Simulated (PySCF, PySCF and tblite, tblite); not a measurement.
# C7H13BSi: a path driven as a shift of bonds, and NMR exchange, part 2 of 2

PySCF and tblite. Atoms count from 0.

## Step 9: Shieldings, saddle of leg 1: CAM-B3LYP/pcSseg-1 in dichloromethane

Job settings and geometry (Å):

```
{"job": {"kind": "nmr", "xc": "CAM-B3LYP", "basis": "pcSseg-1", "solvent": "dichloromethane", "pop": false}, "charge": 0, "multiplicity": 1}
C     -1.663152     0.906846    -0.811061
B     -0.806628     0.167102     0.302591
C     -1.176626     0.480815     1.817407
C     -0.198969    -1.795465    -1.260739
C      0.499400    -1.019268    -2.158455
C      1.187477    -0.030191    -1.453307
C      0.938523    -0.147097    -0.076131
Si     2.097750     0.535123     1.232212
C     -0.004086    -1.278486     0.054820
H     -1.411284     0.632123    -1.832443
H     -1.548836     1.987545    -0.731411
H     -2.725258     0.705845    -0.673134
H     -2.181144     0.121397     2.041960
H     -0.506551     0.025279     2.542878
H     -1.192069     1.551538     2.014262
H     -0.842700    -2.622601    -1.503458
H      0.501910    -1.137907    -3.227922
H      1.801849     0.732341    -1.900735
H      2.170926    -0.412358     2.349451
H      3.422478     0.657727     0.615611
H      1.684859     1.850718     1.730710
H     -0.047871    -1.911027     0.926895
```

Standard output:

```text
coarse grid: 18376 points
cycle   1  E = -588.5346822612  dE =  1.531e+00  |g| = 4.480e-01  |ddm| = 4.234e+00
cycle   2  E = -588.5602995054  dE = -2.562e-02  |g| = 3.551e-01  |ddm| = 7.801e-01
cycle   3  E = -588.5913687899  dE = -3.107e-02  |g| = 4.374e-02  |ddm| = 3.448e-01
cycle   4  E = -588.5916734017  dE = -3.046e-04  |g| = 3.203e-02  |ddm| = 8.810e-02
cycle   5  E = -588.5919350074  dE = -2.616e-04  |g| = 4.536e-03  |ddm| = 3.531e-02
cycle   6  E = -588.5919399604  dE = -4.953e-06  |g| = 1.032e-03  |ddm| = 5.451e-03
final grid: 171432 points
cycle   7  E = -588.6595826266  dE = -4.658e-05  |g| = 5.204e-03  |ddm| = 3.108e-02
cycle   8  E = -588.6595844768  dE = -1.850e-06  |g| = 4.576e-03  |ddm| = 9.388e-03
cycle   9  E = -588.6595895668  dE = -5.090e-06  |g| = 2.388e-04  |ddm| = 4.142e-03
cycle  10  E = -588.6595895811  dE = -1.425e-08  |g| = 1.338e-04  |ddm| = 4.941e-04
cycle  11  E = -588.6595895855  dE = -4.403e-09  |g| = 2.898e-05  |ddm| = 1.695e-04
cycle  12  E = -588.6595895858  dE = -3.288e-10  |g| = 1.072e-05  |ddm| = 4.445e-05
converged SCF energy = -588.6595895858

GIAO shielding tensors (ppm)
atom      isotropic    diamagn.    paramagn.     s11        s22        s33       span
  0 C      183.497     248.968     -65.471    171.432    186.163    192.895     21.463
  1 B       38.028     186.712    -148.684    -41.592     47.828    107.848    149.440
  2 C      169.103     251.478     -82.375    149.700    173.488    184.121     34.421
  3 C        5.760     254.243    -248.483   -106.794    -32.647    156.721    263.515
  4 C       45.757     256.531    -210.775    -41.792     26.496    152.566    194.358
  5 C       -3.233     252.576    -255.810   -124.292    -32.465    147.058    271.350
  6 C       80.794     262.146    -181.352     26.845     42.664    172.874    146.029
  7 Si     420.762     880.293    -459.531    393.968    410.217    458.100     64.132
  8 C       83.877     253.373    -169.495     31.239     81.386    139.007    107.768
  9 H       32.183      32.334      -0.151     26.150     33.711     36.688     10.538
 10 H       32.065      31.069       0.996     28.817     29.106     38.272      9.455
 11 H       32.235      30.275       1.960     28.189     29.159     39.356     11.167
 12 H       31.316      30.348       0.968     27.679     28.539     37.731     10.051
 13 H       30.794      32.974      -2.180     27.503     31.119     33.758      6.255
 14 H       31.262      31.376      -0.114     28.220     28.757     36.809      8.589
 15 H       23.464      31.615      -8.151     21.146     23.113     26.134      4.988
 16 H       24.480      31.507      -7.027     23.198     24.815     25.428      2.231
 17 H       23.392      32.830      -9.438     20.138     22.906     27.132      6.994
 18 H       27.291      29.665      -2.374     23.481     26.299     32.093      8.612
 19 H       27.399      29.033      -1.634     22.959     26.104     33.134     10.174
 20 H       27.633      29.987      -2.354     24.229     26.462     32.210      7.981
 21 H       25.922      33.478      -7.555     22.141     27.105     28.521      6.380
```

Run time: 58 s. Hardware: 1 thread of Arm Neoverse V2, shared host; peak memory 1.3 GiB.

In short: HOMO -8.17 eV, LUMO -0.52 eV; dipole 1.14 D.

## Step 10: Shieldings, end: CAM-B3LYP/pcSseg-1 in dichloromethane

Job settings and geometry (Å):

```
{"job": {"kind": "nmr", "xc": "CAM-B3LYP", "basis": "pcSseg-1", "solvent": "dichloromethane", "pop": false}, "charge": 0, "multiplicity": 1}
C     -1.471645     1.878977    -0.387331
B     -0.934973     0.612725     0.388920
C     -1.641241     0.124439     1.713076
C      0.741370    -2.286499    -1.035638
C      0.857284    -1.344350    -2.104070
C      0.589248    -0.107692    -1.631717
C      0.279586    -0.184390    -0.187951
Si     1.871807     0.551204     0.627209
C      0.403498    -1.630584     0.095674
H     -1.971070     1.566154    -1.304873
H     -0.665311     2.542370    -0.696934
H     -2.188248     2.469831     0.179016
H     -2.388826    -0.628961     1.460094
H     -0.959665    -0.347141     2.418116
H     -2.169029     0.918471     2.237546
H      0.895803    -3.346707    -1.140754
H      1.110924    -1.603057    -3.117793
H      0.572132     0.806152    -2.196781
H      1.788201     0.409190     2.083407
H      3.016983    -0.187154     0.100943
H      1.974381     1.975008     0.294066
H      0.219735    -2.067375     1.059992
```

Standard output:

```text
coarse grid: 18376 points
cycle   1  E = -588.5451859247  dE =  1.420e+00  |g| = 4.633e-01  |ddm| = 4.210e+00
cycle   2  E = -588.5730984052  dE = -2.791e-02  |g| = 3.637e-01  |ddm| = 8.166e-01
cycle   3  E = -588.6059672028  dE = -3.287e-02  |g| = 3.327e-02  |ddm| = 3.294e-01
cycle   4  E = -588.6062936239  dE = -3.264e-04  |g| = 1.451e-02  |ddm| = 6.811e-02
cycle   5  E = -588.6063441061  dE = -5.048e-05  |g| = 3.572e-03  |ddm| = 1.668e-02
cycle   6  E = -588.6063481241  dE = -4.018e-06  |g| = 1.262e-03  |ddm| = 4.586e-03
final grid: 171432 points
cycle   7  E = -588.6746288222  dE = -4.116e-05  |g| = 5.413e-03  |ddm| = 2.853e-02
cycle   8  E = -588.6746301038  dE = -1.282e-06  |g| = 5.036e-03  |ddm| = 9.382e-03
cycle   9  E = -588.6746362120  dE = -6.108e-06  |g| = 5.445e-04  |ddm| = 4.376e-03
cycle  10  E = -588.6746362746  dE = -6.267e-08  |g| = 2.170e-04  |ddm| = 6.087e-04
cycle  11  E = -588.6746362874  dE = -1.281e-08  |g| = 3.852e-05  |ddm| = 2.637e-04
cycle  12  E = -588.6746362878  dE = -4.138e-10  |g| = 9.863e-06  |ddm| = 5.869e-05
converged SCF energy = -588.6746362878

GIAO shielding tensors (ppm)
atom      isotropic    diamagn.    paramagn.     s11        s22        s33       span
  0 C      170.925     251.990     -81.065    154.101    173.725    184.949     30.848
  1 B       16.834     185.676    -168.842    -46.129    -18.772    115.402    161.531
  2 C      170.757     252.198     -81.441    154.055    172.921    185.296     31.240
  3 C       48.447     255.398    -206.951    -51.044     44.654    151.731    202.775
  4 C       48.117     255.517    -207.400    -51.202     44.197    151.354    202.556
  5 C       37.123     255.473    -218.351    -68.828     29.167    151.028    219.856
  6 C      109.737     257.016    -147.279     78.625    109.055    141.532     62.907
  7 Si     394.813     880.016    -485.203    334.316    388.002    462.121    127.805
  8 C       37.973     255.233    -217.260    -67.563     30.680    150.801    218.364
  9 H       31.012      30.851       0.161     26.187     30.479     36.370     10.183
 10 H       30.289      32.202      -1.912     26.302     30.395     34.172      7.870
 11 H       30.677      30.293       0.385     26.265     29.528     36.239      9.974
 12 H       31.016      30.401       0.615     26.699     29.738     36.611      9.911
 13 H       30.264      32.837      -2.574     26.097     30.604     34.091      7.994
 14 H       30.620      30.304       0.316     26.344     29.360     36.156      9.813
 15 H       24.867      31.880      -7.014     22.724     24.209     27.666      4.942
 16 H       24.857      31.835      -6.978     22.728     24.211     27.631      4.903
 17 H       24.474      34.078      -9.604     22.369     23.620     27.434      5.064
 18 H       27.540      30.268      -2.728     23.866     25.728     33.027      9.161
 19 H       29.447      29.798      -0.352     25.149     28.003     35.188     10.040
 20 H       27.558      30.267      -2.709     23.908     25.677     33.089      9.181
 21 H       24.482      34.087      -9.605     22.360     23.593     27.492      5.132
```

It took 57 s on 1 thread of Arm Neoverse V2, shared host; peak memory 1.3 GiB.

This run: HOMO -7.63 eV, LUMO 0.37 eV; dipole 0.59 D.

## Step 11: Barriers, rates and exchange

Job settings and geometry (Å):

```
{"job": {"smiles": "CB(C)C1C=CC([SiH3])=C1", "charge": 0, "mult": 1, "motion": "shift", "what": "1,3-shift of an allyl metalloid", "atoms": [1, 3, 5], "drives": [{"terms": [["d", [1, 3], 1], ["d", [1, 5], -1]], "neg": true, "n": 14}], "study": "path", "level": {"kind": "nmr", "xc": "CAM-B3LYP", "basis": "pcSseg-1", "solvent": "dichloromethane"}, "fields": [100, 360, 600], "first": 5, "seed": 855, "kind": "path"}, "charge": 0, "multiplicity": 1}
C     -1.604596     1.135366    -0.717271
B     -1.059239     0.146950     0.377311
C     -1.498438     0.280834     1.884960
C     -0.359588    -1.630496    -1.326073
C      0.525211    -1.208439    -2.250973
C      1.501065    -0.378788    -1.611901
C      1.235540    -0.272762    -0.285202
Si     2.209568     0.663728     0.999056
C     -0.038508    -1.022302    -0.013645
H     -1.092651     1.060982    -1.673762
H     -1.552587     2.171203    -0.384882
H     -2.661104     0.936611    -0.902261
H     -2.084047    -0.586646     2.190628
H     -0.631532     0.299301     2.544283
H     -2.095794     1.164712     2.095292
H     -1.211035    -2.267755    -1.484642
H      0.528131    -1.454508    -3.299040
H      2.336411     0.072025    -2.120304
H      2.353950    -0.161277     2.206077
H      3.533982     0.974016     0.457337
H      1.535149     1.913993     1.374062
H      0.058119    -1.749677     0.791759
```

Standard output:

```text
stationary points (kcal/mol above the start)
  n  kind          group   xTB      DFT    lowest mode
  0  minimum      C1       0.00     0.00      39.4
  1  saddle       C1       2.32     6.14    -107.4
  2  minimum      C1      -3.30    -3.29      26.0

GFN2-xTB energies: T/K, barrier G, reaction G (kcal/mol), k forward, k back (1/s)
 150.00     3.04    -2.86   1.17e+08   7.99e+03
 200.00     3.23    -2.84   1.23e+09   9.61e+05
 250.00     3.42    -2.83    5.3e+09   1.78e+07
 298.15     3.60    -2.83   1.42e+10   1.21e+08
 350.00     3.79    -2.83   3.13e+10   5.38e+08
 400.00     3.97    -2.83   5.65e+10    1.6e+09
 500.00     4.31    -2.86   1.36e+11    7.6e+09

CAM-B3LYP/pcSseg-1 + D3(BJ), IEF-PCM dichloromethane energies: T/K, barrier G, reaction G (kcal/mol), k forward, k back (1/s)
 150.00     6.86    -2.85        320     0.0228
 200.00     7.05    -2.83   8.23e+04       66.6
 250.00     7.24    -2.82   2.43e+06   8.38e+03
 298.15     7.42    -2.81   2.26e+07   1.96e+05
 350.00     7.61    -2.81   1.29e+08   2.26e+06
 400.00     7.79    -2.82   4.63e+08   1.33e+07
 500.00     8.13    -2.85   2.91e+09   1.65e+08
```

Barriers by level (kcal/mol; entropies in cal/(mol K)). Zero-point and thermal terms come from xTB in every row. ΔG‡ leaves symmetry out; the rate counts one path; effective ΔG‡, where given, is the barrier that would give that rate by Eyring's equation alone:

```csv
level,ΔE‡,with zero-point,ΔH‡,ΔS‡,ΔG‡ (298 K),ΔE of reaction,k at 298 K (1/s),effective ΔG‡
GFN2-xTB,2.32,2.54,1.77,-6.2,3.60,-3.30,1.4e+10,3.60
"CAM-B3LYP/pcSseg-1 + D3(BJ), IEF-PCM dichloromethane",6.14,6.36,5.59,-6.2,7.42,-3.29,2.3e+07,7.42
```

Sites that the driver pairs across this motion, and where their lines would merge (no couplings; faster rotations or exchange between molecules can average them sooner):

```csv
nucleus,sites: shielding (ppm),proton frequency (MHz),spread (Hz),coalescence (K),lines at 298 K
¹³C,C8: 111.3; C8 (end): 38.0,600,11059,not given,–
¹³C,C6: 44.4; C6 (end): 109.7,600,9860,not given,–
¹³C,C3: 24.4; C3 (end): 48.4,600,3632,not given,–
²⁹Si,Si7: 423.8; Si7 (end): 394.8,600,3456,not given,–
¹³C,C5: 25.0; C5 (end): 37.1,600,1826,not given,–
¹H,H21: 27.52; H21 (end): 24.48,600,1820,not given,–
¹³C,C4: 41.0; C4 (end): 48.1,600,1075,not given,–
¹¹B,B1: 11.4; B1 (end): 16.8,600,1049,not given,–
```

A dash: the driver gave no coalescence for this row (it judged the minor form too scarce).

Rows that set an atom against itself at the end compare its shielding in the two forms.

## Step 12: Summary of results

This closing draws on all 2 parts.

| quantity | value |
| --- | --- |
| barrier (CAM-B3LYP/pcSseg-1 + D3(BJ), IEF-PCM dichloromethane) | ΔE‡ 6.1, ΔG‡(298 K) 7.4 kcal/mol |
| barrier (GFN2-xTB) | ΔE‡ 2.3 kcal/mol |
| rate at 298 K | 2.3e+07 s⁻¹ |
| end of the path | -3.3 kcal/mol from the start |

In words: DFT puts the top 6.1 kcal/mol above the start (xTB: 2.3); the rate from the DFT barrier is 2.3e+07 s⁻¹ at 298 K. An error of 1.4 kcal/mol changes that rate tenfold.
